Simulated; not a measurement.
**Ti: a trial structure relaxed**

Aim: relax Ti from this start, Si type (Ia-3, No. 206), and see where it ends.

Method: DFT PBE, scalar-relativistic, plane waves, PAW.

## 1. Starting point

It takes space group Ia-3 (No. 206, cubic). Conventional cell: a = 6.701 Å, b = 6.701 Å, c = 6.701 Å, α = 90.00°, β = 90.00°, γ = 90.00°. Ti (site symmetry 3) has 4 Ti at 2.39 to 2.41 Å as nearest neighbours.

Structure file:

```cif
data_structure
_symmetry_space_group_name_H-M 'P 1'
_symmetry_Int_Tables_number 1
_cell_length_a 5.8034
_cell_length_b 5.8034
_cell_length_c 5.8034
_cell_angle_alpha 109.471
_cell_angle_beta 109.471
_cell_angle_gamma 109.471
_cell_volume 150.46
loop_
_atom_site_label
_atom_site_type_symbol
_atom_site_fract_x
_atom_site_fract_y
_atom_site_fract_z
_atom_site_occupancy
Ti1 Ti 0.20600 0.20600 0.20600 1
Ti2 Ti 0.50000 0.00000 0.29400 1
Ti3 Ti 0.29400 0.50000 0.00000 1
Ti4 Ti 0.00000 0.29400 0.50000 1
Ti5 Ti 0.79400 0.79400 0.79400 1
Ti6 Ti 0.50000 0.00000 0.70600 1
Ti7 Ti 0.70600 0.50000 0.00000 1
Ti8 Ti 0.00000 0.70600 0.50000 1
```

## 2. Probe: one point at the start

Contents of input.yaml:

```yaml
crystal:
  lattice:
    - [-3.3506130191, 3.3506130191, 3.3506130191]
    - [3.3506130191, -3.3506130191, 3.3506130191]
    - [3.3506130191, 3.3506130191, -3.3506130191]
  atoms:
    - { symbol: Ti, position: [0.206, 0.206, 0.206] }
    - { symbol: Ti, position: [0.5, 0.0, 0.294] }
    - { symbol: Ti, position: [0.294, 0.5, 0.0] }
    - { symbol: Ti, position: [0.0, 0.294, 0.5] }
    - { symbol: Ti, position: [0.794, 0.794, 0.794] }
    - { symbol: Ti, position: [0.5, 0.0, 0.706] }
    - { symbol: Ti, position: [0.706, 0.5, 0.0] }
    - { symbol: Ti, position: [0.0, 0.706, 0.5] }
basis:
  ecutwfc: 420
kpoints:
  mp_grid: { grid: [4, 4, 4] }
hamiltonian:
  xc: pbe
scf:
  occupations: { method: gaussian, width: 0.1 }
  lower_state_search: "off"
output:
  forces: true
  stress: true
  eigenvalues: true
```

Standard output (excerpt; [...] marks lines left out):

```text
[...]
SCF converged after 7 iterations
Free energy (F): -19984.308387 eV
[...]
E sigma→0 (E₀):  -19984.246988 eV
Entropy (-TS):   -0.122797 eV (-15.350 meV/atom)
Fermi energy:    11.952082 eV
[...]
--- Forces (eV/Å), atoms counted from 1 ---
  atom   1  Ti     1.22876796     1.22876796     1.22876796
  atom   2  Ti    -1.22876796    -1.22876796     1.22876796
  atom   3  Ti     1.22876796    -1.22876796    -1.22876796
  atom   4  Ti    -1.22876796     1.22876796    -1.22876796
  atom   5  Ti    -1.22876796    -1.22876796    -1.22876796
  atom   6  Ti     1.22876796     1.22876796    -1.22876796
  atom   7  Ti    -1.22876796     1.22876796     1.22876796
  atom   8  Ti     1.22876796    -1.22876796     1.22876796
[...]
--- Stress (GPa, compression-positive) ---
        2.053659       0.000000      -0.000000
        0.000000       2.053659       0.000000
       -0.000000       0.000000       2.053659
  P = ⅓ Tr σ = 2.0537 GPa (20.537 kbar)
--- Band table (eV; the first three rows and the last of 8) ---
[...]
```

Wall time 2.6 s (1 thread of an x86-64 CPU, shared host); peak memory 0.45 GiB.

The probe gives pressure 2.1 GPa, largest force 2.13 eV/Å, gap on this mesh none (metal). With stress or forces this large, a rough relaxation on a coarse mesh goes ahead of the careful one.

## 3. A loose first relaxation

input.yaml, as its differences from that of step 2:

```diff
@@ -27 +27,6 @@
   eigenvalues: true
+relax:
+  adjacent_minimum: "off"
+  f_tol: 0.04
+  max_steps: 70
+  cell: { stress_tol: 0.4 }
```

Standard output:

```text
Warning: RAYON_NUM_THREADS=1 ignored (pool sized by the plan → 1); use --threads N
Engine: dft, x86_64-unknown-linux-gnu
Pseudopotentials: kind: paw
Pseudopotential: Ti, paw, valence charge 12, recommended cutoff 420 eV (normal), Ti.paw
Functional definition: PBE
  parameter kappa = 0.804
  parameter beta = 0.06672455060314922
  exchange = pbe_x(kappa = kappa, mu = beta*pi^2/3)
  correlation = pbe_c(beta = beta)
Crystal: 8 atoms, lattice volume = 150.464 Å³
Basis set: ecut = 420 eV, 2899 PW (Γ), exchange–correlation on 80×80×80 points (8 copies of the dense FFT grid, shifted against one another)
Bands: 58, of which v1, the nominal top of the filled ones, is band 48 counted from 1 (47 counted from 0)
Symmetry: 24 space group operations
Space group: Ia-3 (ITA 206), of the structure as read, at distance tolerance 5.3e-5 Å
k-points: 8 of 64
Non-local potential: Ti, projectors of the file, l = 0: 3, l = 1: 2, l = 2: 3, l = 3: 1
PAW form: soft (Blöchl's): semilocal exchange-correlation on the pseudo side does not see the compensation charge
PAW one-centre angular grid: Ti, 590 points (default); XC on 64 Gauss nodes
Initial density: superposition of atomic densities (neutral atoms: chi_scale 0, normalization atom), corrected by the library's trained network
Initial wavefunctions: pseudopotential atomic-orbital guess
Functional: x = pbe(κ = 0.804, μ = 0.2195149727645171), c = pbe(β = 0.06672455060314922)
SCF iter   1: F=—  HF=-19984.319228 eV  |F-HF|=—  |Δ(HF+E_count)|=         —  Δρ=6.64e-3  dr2=5.10e-2  ethr=1.77e-3  ⟨swp⟩=6.9  Hψ=1873  notcnv=0
preconditioner: auto → Kerker (q_TF=auto, 2.531 Å⁻¹)  [metal: Δε(μ)=0.026 eV  Ē_g=2.004 eV  σ=0.100 eV  W_gap=0.14  n_scr=42 (ndim 8)  ℏωp=17.1 eV  f_vac=0.000  D(μ)=24.34/eV (n_scr^D=380)]
SCF iter   2: F=—  HF=-19984.311748 eV  |F-HF|=—  |Δ(HF+E_count)|=   7.48e-3  Δρ=3.77e-3  dr2=1.95e-2  ethr=5.32e-5  ⟨swp⟩=2.2  Hψ=589  notcnv=0
SCF iter   3: F=—  HF=-19984.308408 eV  |F-HF|=—  |Δ(HF+E_count)|=   3.34e-3  Δρ=7.42e-4  dr2=6.42e-4  ethr=2.03e-5  ⟨swp⟩=2.0  Hψ=588  notcnv=0
SCF iter   4: F=—  HF=-19984.308414 eV  |F-HF|=—  |Δ(HF+E_count)|=   5.84e-6  Δρ=4.25e-4  dr2=1.58e-4  ethr=6.69e-7  ⟨swp⟩=2.9  Hψ=909  notcnv=0
SCF iter   5: F=—  HF=-19984.308382 eV  |F-HF|=—  |Δ(HF+E_count)|=   3.16e-5  Δρ=1.02e-4  dr2=1.55e-5  ethr=1.65e-7  ⟨swp⟩=2.5  Hψ=727  notcnv=0
SCF iter   6: F=—  HF=-19984.308387 eV  |F-HF|=—  |Δ(HF+E_count)|=   4.71e-6  Δρ=2.77e-5  dr2=8.26e-7  ethr=1.62e-8  ⟨swp⟩=2.0  Hψ=552  notcnv=0
SCF iter   7: F=-19984.308387 eV  HF=-19984.308387 eV  |F-HF|=4.66e-8  |Δ(HF+E_count)|=   1.41e-7  Δρ=7.60e-6  dr2=8.76e-8  ethr=1.04e-10  ⟨swp⟩=8.2  Hψ=1694  notcnv=0
SCF 1 converged in 7 iterations: F = -19984.308387 eV  dr2 = 8.76e-8
relax step   1: F+E_penalty+E_count = -19984.30838678 eV  Δ(F+E_penalty+E_count) = +0.000e0 eV  max|allowed force component| = 1.229e0 eV/Å  Δτ_max = 0.0000 Å  P = +2.054 GPa  Ω = 150.464 Å³  (7 SCF iters, dr2 threshold 1.00e-7 eV, accepted)
Crystal: 8 atoms, lattice volume = 148.325 Å³
Initial density: handed on by an earlier stage of this run
Initial wavefunctions: those handed on with the density
iter 1 solved again at ethr=3.25e-4 eV; its pass at ethr=3.10e-3 eV (dr2=3.12e-1 eV) is discarded
SCF iter   1: F=—  HF=-19985.766165 eV  |F-HF|=—  |Δ(HF+E_count)|=         —  Δρ=1.41e-2  dr2=3.13e-1  ethr=3.25e-4  ⟨swp⟩=1.0  Hψ=2275  notcnv=0
preconditioner: auto → Kerker (q_TF=auto, 2.537 Å⁻¹)  [metal: Δε(μ)=0.022 eV  Ē_g=2.083 eV  σ=0.100 eV  W_gap=0.12  n_scr=42 (ndim 8)  ℏωp=17.2 eV  f_vac=0.000  D(μ)=26.15/eV (n_scr^D=428)]
SCF iter   2: F=—  HF=-19985.701946 eV  |F-HF|=—  |Δ(HF+E_count)|=   6.42e-2  Δρ=5.87e-3  dr2=6.34e-2  ethr=3.25e-4  ⟨swp⟩=1.4  Hψ=469  notcnv=0
SCF iter   3: F=—  HF=-19985.688350 eV  |F-HF|=—  |Δ(HF+E_count)|=   1.36e-2  Δρ=1.80e-3  dr2=5.74e-3  ethr=6.60e-5  ⟨swp⟩=2.0  Hψ=587  notcnv=0
SCF iter   4: F=—  HF=-19985.687091 eV  |F-HF|=—  |Δ(HF+E_count)|=   1.26e-3  Δρ=2.93e-4  dr2=1.15e-4  ethr=5.98e-6  ⟨swp⟩=2.0  Hψ=596  notcnv=0
SCF iter   5: F=—  HF=-19985.687107 eV  |F-HF|=—  |Δ(HF+E_count)|=   1.61e-5  Δρ=7.11e-5  dr2=6.11e-6  ethr=1.20e-7  ⟨swp⟩=2.0  Hψ=599  notcnv=0
SCF iter   6: F=-19985.687106 eV  HF=-19985.687106 eV  |F-HF|=6.28e-8  |Δ(HF+E_count)|=   3.48e-7  Δρ=1.73e-5  dr2=2.90e-7  ethr=8.33e-10  ⟨swp⟩=7.6  Hψ=1899  notcnv=0
SCF 2 converged in 6 iterations: F = -19985.687106 eV  dr2 = 2.90e-7
relax step   2: F+E_penalty+E_count = -19985.68710638 eV  Δ(F+E_penalty+E_count) = -1.379e0 eV  max|allowed force component| = 8.796e-1 eV/Å  Δτ_max = 0.0943 Å  P = +1.522 GPa  Ω = 148.325 Å³  energy of the carried Pulay correction = +2.517e-4 eV  (6 SCF iters, dr2 threshold 8.00e-7 eV, accepted)
Crystal: 8 atoms, lattice volume = 147.672 Å³
iter 1 solved again at ethr=4.70e-4 eV; its pass at ethr=3.10e-3 eV (dr2=4.51e-1 eV) is discarded
SCF iter   1: F=—  HF=-19986.771083 eV  |F-HF|=—  |Δ(HF+E_count)|=         —  Δρ=1.66e-2  dr2=4.58e-1  ethr=4.70e-4  ⟨swp⟩=1.0  Hψ=2124  notcnv=0
preconditioner: auto → Kerker (q_TF=auto, 2.539 Å⁻¹)  [metal: Δε(μ)=0.014 eV  Ē_g=2.141 eV  σ=0.100 eV  W_gap=0.08  n_scr=42 (ndim 8)  ℏωp=17.3 eV  f_vac=0.000  D(μ)=25.47/eV (n_scr^D=428)]
SCF iter   2: F=—  HF=-19986.695508 eV  |F-HF|=—  |Δ(HF+E_count)|=   7.56e-2  Δρ=9.39e-3  dr2=1.70e-1  ethr=4.70e-4  ⟨swp⟩=1.0  Hψ=464  notcnv=0
SCF iter   3: F=—  HF=-19986.654367 eV  |F-HF|=—  |Δ(HF+E_count)|=   4.11e-2  Δρ=1.32e-3  dr2=3.06e-3  ethr=1.77e-4  ⟨swp⟩=2.2  Hψ=673  notcnv=0
SCF iter   4: F=—  HF=-19986.653668 eV  |F-HF|=—  |Δ(HF+E_count)|=   6.99e-4  Δρ=3.98e-4  dr2=8.85e-5  ethr=3.19e-6  ⟨swp⟩=2.1  Hψ=643  notcnv=0
SCF iter   5: F=—  HF=-19986.653721 eV  |F-HF|=—  |Δ(HF+E_count)|=   5.28e-5  Δρ=8.08e-5  dr2=9.00e-6  ethr=9.21e-8  ⟨swp⟩=2.9  Hψ=855  notcnv=0
SCF iter   6: F=-19986.653721 eV  HF=-19986.653721 eV  |F-HF|=1.23e-7  |Δ(HF+E_count)|=   2.46e-8  Δρ=2.00e-5  dr2=4.09e-7  ethr=8.33e-10  ⟨swp⟩=5.0  Hψ=1961  notcnv=0
SCF 3 converged in 6 iterations: F = -19986.653721 eV  dr2 = 4.09e-7
relax step   3: F+E_penalty+E_count = -19986.65372090 eV  Δ(F+E_penalty+E_count) = -9.666e-1 eV  max|allowed force component| = 5.704e-3 eV/Å  Δτ_max = 0.1600 Å  P = +0.691 GPa  Ω = 147.672 Å³  energy of the carried Pulay correction = +3.291e-4 eV  (6 SCF iters, dr2 threshold 8.00e-7 eV, accepted)
Crystal: 8 atoms, lattice volume = 149.226 Å³
iter 1 solved again at ethr=3.14e-7 eV; its pass at ethr=3.10e-3 eV (dr2=3.02e-4 eV) is discarded
SCF iter   1: F=—  HF=-19986.656920 eV  |F-HF|=—  |Δ(HF+E_count)|=         —  Δρ=2.26e-4  dr2=4.33e-5  ethr=3.14e-7  ⟨swp⟩=2.0  Hψ=2090  notcnv=0
preconditioner: auto → Kerker (q_TF=auto, 2.535 Å⁻¹)  [metal: Δε(μ)=0.021 eV  Ē_g=2.116 eV  σ=0.100 eV  W_gap=0.11  n_scr=42 (ndim 8)  ℏωp=17.2 eV  f_vac=0.000  D(μ)=26.54/eV (n_scr^D=458)]
SCF iter   2: F=—  HF=-19986.656976 eV  |F-HF|=—  |Δ(HF+E_count)|=   5.61e-5  Δρ=1.35e-4  dr2=2.02e-5  ethr=4.51e-8  ⟨swp⟩=1.4  Hψ=467  notcnv=0
SCF iter   3: F=—  HF=-19986.656984 eV  |F-HF|=—  |Δ(HF+E_count)|=   7.67e-6  Δρ=2.08e-5  dr2=8.02e-7  ethr=2.10e-8  ⟨swp⟩=2.0  Hψ=597  notcnv=0
iter 4 did not close the SCF: its close was put off for the readings that it lacked (scf_convergence_deferred on its scf_iter line)
SCF iter   4: F=-19986.656984 eV  HF=-19986.656984 eV  |F-HF|=3.53e-8  |Δ(HF+E_count)|=   2.38e-8  Δρ=8.24e-6  dr2=8.44e-8  ethr=8.35e-10  ⟨swp⟩=2.0  Hψ=591  notcnv=0
iter 5 did not close the SCF: its close was put off for the readings that it lacked (scf_convergence_deferred on its scf_iter line)
SCF iter   5: F=-19986.656984 eV  HF=-19986.656984 eV  |F-HF|=8.11e-10  |Δ(HF+E_count)|=   1.58e-8  Δρ=2.61e-6  dr2=6.27e-9  ethr=8.79e-11  ⟨swp⟩=2.8  Hψ=842  notcnv=0
SCF iter   6: F=-19986.656984 eV  HF=-19986.656984 eV  |F-HF|=7.28e-11  |Δ(HF+E_count)|=  8.37e-11  Δρ=5.27e-7  dr2=2.69e-10  ethr=6.53e-12  ⟨swp⟩=1.0  Hψ=1138  notcnv=0
SCF 4 converged in 6 iterations: F = -19986.656984 eV  dr2 = 2.69e-10
relax step   4: F+E_penalty+E_count = -19986.65698364 eV  Δ(F+E_penalty+E_count) = -3.263e-3 eV  max|allowed force component| = 4.832e-3 eV/Å  Δτ_max = 0.0001 Å  P = +0.023 GPa  Ω = 149.226 Å³  energy of the carried Pulay correction = +1.452e-4 eV  (6 SCF iters, dr2 threshold 8.00e-7 eV, accepted)
Initial wavefunctions: pseudopotential atomic-orbital guess (no wavefunctions were taken with the density)
iter 1 solved again at ethr=1.71e-7 eV; its pass at ethr=3.10e-3 eV (dr2=1.64e-4 eV) is discarded
SCF iter   1: F=—  HF=-19986.656799 eV  |F-HF|=—  |Δ(HF+E_count)|=         —  Δρ=7.72e-6  dr2=1.20e-8  ethr=1.71e-7  ⟨swp⟩=3.6  Hψ=2986  notcnv=0
eigensolver tolerance schedule: the retry pair's looser diagonalisation over-reported the residual by 13647.24 of it (diagonalisation noise at 3.06 of the residual, at the tolerance the schedule requests for it); recorded, not acted on — ethr = c·dr2/N_el stays at c = 1.0e-1
SCF iter   2: F=—  HF=-19986.656824 eV  |F-HF|=—  |Δ(HF+E_count)|=   2.46e-5  Δρ=4.09e-6  dr2=3.35e-9  ethr=1.25e-11  ⟨swp⟩=3.1  Hψ=971  notcnv=0
iter 3 did not close the SCF: its close was put off for the readings that it lacked (scf_convergence_deferred on its scf_iter line)
SCF iter   3: F=-19986.656824 eV  HF=-19986.656824 eV  |F-HF|=1.09e-10  |Δ(HF+E_count)|=   4.92e-9  Δρ=8.46e-7  dr2=4.45e-10  ethr=3.49e-12  ⟨swp⟩=2.1  Hψ=851  notcnv=0
iter 4 did not close the SCF: its close was put off for the readings that it lacked (scf_convergence_deferred on its scf_iter line)
SCF iter   4: F=-19986.656824 eV  HF=-19986.656824 eV  |F-HF|=2.18e-11  |Δ(HF+E_count)|=  8.73e-11  Δρ=2.23e-7  dr2=1.51e-11  ethr=1.00e-12  ⟨swp⟩=2.0  Hψ=528  notcnv=0
iter 5 did not close the SCF: its close was put off for the readings that it lacked (scf_convergence_deferred on its scf_iter line)
SCF iter   5: F=-19986.656824 eV  HF=-19986.656824 eV  |F-HF|=1.09e-11  |Δ(HF+E_count)|=  2.55e-11  Δρ=5.16e-8  dr2=2.93e-12  ethr=1.00e-12  ⟨swp⟩=1.0  Hψ=464  notcnv=0
iter 6 did not close the SCF: its close was put off for the readings that it lacked (scf_convergence_deferred on its scf_iter line)
SCF iter   6: F=-19986.656824 eV  HF=-19986.656824 eV  |F-HF|=7.28e-12  |Δ(HF+E_count)|=  1.09e-11  Δρ=1.26e-8  dr2=1.51e-13  ethr=1.00e-12  ⟨swp⟩=1.0  Hψ=464  notcnv=0
SCF iter   7: F=-19986.656824 eV  HF=-19986.656824 eV  |F-HF|=7.28e-12  |Δ(HF+E_count)|=    0.00e0  Δρ=2.07e-9  dr2=4.48e-15  ethr=1.00e-12  ⟨swp⟩=1.0  Hψ=960  notcnv=0
SCF 5 converged in 7 iterations: F = -19986.656824 eV  dr2 = 4.48e-15
relax step   5: F+E_penalty+E_count = -19986.65682406 eV  Δ(F+E_penalty+E_count) = +1.596e-4 eV  max|allowed force component| = 4.832e-3 eV/Å  Δτ_max = 0.0000 Å  P = +0.024 GPa  Ω = 149.226 Å³  stress off target by 2.41e-2 GPa  SCF on the basis re-selected at this cell (its energy is not comparable with the rows above)  (7 SCF iters)
basis re-selected at this cell: Δ(F+E_penalty+E_count) = +1.596e-4 eV, ΔP = +0.001 GPa vs the last step (what re-selecting the basis moved, of the pressure what is left beyond the Pulay correction that the steps carried, after the strain that the cell walked since its last selection, with what the two solves' SCF thresholds leave and, on support functions, any second-order correction that the steps lacked; it is no measure of the basis error at this ecutwfc). This SCF's stress stands 2.41e-2 GPa from its target on what of the cell is left free (relax.cell.stress_tol is 4.00e-1 GPa) and its largest allowed force component is 4.83e-3 eV/Å (relax.f_tol is 4.00e-2 eV/Å): within both
SCF converged after 7 iterations
Free energy (F): -19986.656824 eV
Harris-Foulkes:  -19986.656824 eV  (|F-HF|=7.28e-12)
Internal energy: -19986.524133 eV  (E = F + TS)
E sigma→0 (E₀):  -19986.590478 eV
Entropy (-TS):   -0.132691 eV (-16.586 meV/atom)
Fermi energy:    12.051626 eV
--- Per-component energies (eV) ---
  E_band       = -1360.389974
  E_kinetic    = 2200.632344
  E_local      = -7453.606091  (includes V_loc(G=0)·N_el)
  E_nonlocal   = 91.622083
  E_hartree    = 3083.257040
  E_xc         = -777.016761
  E_vxc        = -972.095434  (∫ρ·V_xc dr)
  E_paw        = -8397.128891  (= ΣΔE_a)
  E_vpaw       = -1393.457841  (= ΣTr[D̂ρ^β])
  E_aug_tail   = 0.000888  (compensation charges beyond the density's cutoff)
  E_ewald      = -8734.284746
  E_smearing   = -0.132691  (= −TS)
  E_closure    = -0.000000  (closes the sum)
  Σ components = -19986.656824   (vs F -19986.656824, Δ=0.00e0)
--- Forces (eV/Å), atoms counted from 1 ---
  atom   1  Ti     0.00483216     0.00483216     0.00483216
  atom   2  Ti    -0.00483216    -0.00483216     0.00483216
  atom   3  Ti     0.00483216    -0.00483216    -0.00483216
  atom   4  Ti    -0.00483216     0.00483216    -0.00483216
  atom   5  Ti    -0.00483216    -0.00483216    -0.00483216
  atom   6  Ti     0.00483216     0.00483216    -0.00483216
  atom   7  Ti    -0.00483216     0.00483216     0.00483216
  atom   8  Ti     0.00483216    -0.00483216     0.00483216
  max |Σ_I F_I| component: 4.34e-18 eV/Å
--- Stress (GPa, compression-positive) ---
        0.024074       0.000000      -0.000000
        0.000000       0.024074       0.000000
        0.000000       0.000000       0.024074
  P = ⅓ Tr σ = 0.0241 GPa (0.241 kbar)
--- Band table (eV; the first three rows and the last of 8) ---
  k-point 0: bands = ["-44.6072", "-44.5556", "-44.2384", "-44.2384", "-44.2384", "-44.1979", "-44.1979", "-44.1979", "-21.4786", "-21.4786", "-21.4097", "-21.4097", "-20.9244", "-20.9244", "-20.9244", "-20.8757", "-20.8757", "-20.8757", "-20.8451", "-20.8451", "-20.8451", "-20.7104", "-20.4703", "-20.4703", "-20.4703", "-20.3726", "-19.9353", "-19.9353", "-19.9353", "-19.9260", "-19.9260", "-19.9260", "6.5686", "9.8705", "9.8705", "10.0814", "10.0814", "10.0814", "11.2264", "11.2264", "11.2264", "11.3054", "11.3054", "11.3054", "11.5985", "11.5985", "12.0702", "12.0702", "12.0702", "12.0857", "12.0857", "12.0857", "12.0919", "12.3249", "13.1452", "13.1452", "13.1452", "13.1568"]
  k-point 1: bands = ["-44.5770", "-44.5343", "-44.3344", "-44.3261", "-44.2325", "-44.2039", "-44.1328", "-44.1307", "-21.4667", "-21.4448", "-21.4131", "-21.4121", "-21.1471", "-21.1254", "-20.9682", "-20.9124", "-20.8171", "-20.7985", "-20.7880", "-20.6841", "-20.6343", "-20.6040", "-20.4996", "-20.4947", "-20.4530", "-20.3899", "-20.0094", "-19.9935", "-19.9519", "-19.9502", "-19.9202", "-19.9175", "7.0599", "9.6888", "9.8624", "9.9832", "9.9886", "10.2153", "10.5068", "10.9081", "10.9653", "11.1169", "11.4272", "11.4589", "11.6257", "11.6296", "11.7370", "11.8364", "12.0920", "12.2114", "12.2763", "12.2846", "12.7723", "12.8090", "12.9490", "13.0998", "13.3251", "13.4192"]
  k-point 2: bands = ["-44.5148", "-44.5148", "-44.4016", "-44.4016", "-44.2182", "-44.2182", "-44.1011", "-44.1011", "-21.4360", "-21.4360", "-21.3988", "-21.3988", "-21.2449", "-21.2449", "-20.9711", "-20.9711", "-20.7659", "-20.7659", "-20.6793", "-20.6793", "-20.5984", "-20.5984", "-20.4150", "-20.4150", "-20.3943", "-20.3943", "-20.1187", "-20.1187", "-19.9585", "-19.9585", "-19.9197", "-19.9197", "8.3550", "8.3550", "9.7070", "9.7070", "10.3348", "10.3348", "10.5696", "10.5696", "10.6387", "10.6387", "11.5311", "11.5311", "11.8465", "11.8465", "11.9700", "11.9700", "12.0742", "12.0742", "12.6031", "12.6031", "12.8874", "12.8874", "12.9107", "12.9107", "13.1672", "13.1672"]
  k-point 7: bands = ["-44.4022", "-44.4022", "-44.4022", "-44.4019", "-44.4019", "-44.4019", "-44.0297", "-44.0294", "-21.4204", "-21.4204", "-21.4204", "-21.4201", "-21.4201", "-21.4201", "-20.6761", "-20.6738", "-20.5788", "-20.5788", "-20.5788", "-20.5770", "-20.5770", "-20.5770", "-20.4723", "-20.4723", "-20.4723", "-20.4722", "-20.4722", "-20.4722", "-19.9099", "-19.9099", "-19.9097", "-19.9097", "9.5038", "9.5038", "9.5038", "9.5039", "9.5039", "9.5039", "10.8352", "10.8352", "10.8352", "10.8355", "10.8355", "10.8355", "12.3008", "12.3008", "12.3064", "12.3064", "12.5696", "12.5713", "12.6910", "12.6910", "12.6910", "12.6917", "12.6917", "12.6917", "13.6811", "13.6811"]
--- Relaxed structure (4 steps of the walk, 4 accepted, 1 SCFs on fresh bases) ---
  F+E_penalty+E_count = -19986.65682406 eV   max|allowed force component| = 4.832e-3 eV/Å   (the final SCF, on the basis selected at the relaxed cell)
  cell:  # Å, volume = 149.2262 Å³
    - [-3.341399441614634, 3.341399441614634, 3.341399441614634]
    - [3.341399441614634, -3.341399441614634, 3.341399441614634]
    - [3.341399441614634, 3.341399441614634, -3.341399441614634]
  atoms:
    - { symbol: Ti, position: [0.24983822514146806, 0.24983822514146806, 0.24983822514146806] }
    - { symbol: Ti, position: [0.4999999999999999, 0.0, 0.25016177485853186] }
    - { symbol: Ti, position: [0.25016177485853186, 0.4999999999999999, 0.0] }
    - { symbol: Ti, position: [0.0, 0.25016177485853186, 0.4999999999999999] }
    - { symbol: Ti, position: [0.7501617748585319, 0.7501617748585319, 0.7501617748585319] }
    - { symbol: Ti, position: [0.5000000000000001, 0.0, 0.749838225141468] }
    - { symbol: Ti, position: [0.749838225141468, 0.5000000000000001, 0.0] }
    - { symbol: Ti, position: [0.0, 0.749838225141468, 0.5000000000000001] }
```

Wall time 15 s (1 thread of an x86-64 CPU, shared host); peak memory 0.49 GiB.

The steps of the relaxation:

```csv
step,energy from step 1 (eV/cell),largest force component (eV/Å),pressure (GPa),volume (Å³)
1,0.0000,1.2288,2.05,150.46
2,-1.3787,0.8796,1.52,148.32
3,-2.3453,0.0057,0.69,147.67
4,-2.3486,0.0048,0.02,149.23
5,-2.3484,0.0048,0.02,149.23
```

Step 1 is the start. Step 5 repeats the geometry before it on a plane-wave basis chosen anew for that cell, so its energy need not be comparable with the rows above.

Lengths and angles in the start's conventional setting:

|  | before | after | change |
| --- | --- | --- | --- |
| a (Å) | 6.701 | 6.683 | -0.3 % |
| b (Å) | 6.701 | 6.683 | -0.3 % |
| c (Å) | 6.701 | 6.683 | -0.3 % |
| volume (Å³/atom) | 18.81 | 18.65 | -0.8 % |
| shortest distance (Å) | 2.391 | 2.363 | -1.2 % |
| space group (0.01 Å) | Ia-3 | Ia-3d | changed |

The run keeps the 24 symmetry operations of the start, so it could not have lowered the symmetry.

(Continued in part 2 of 2.)
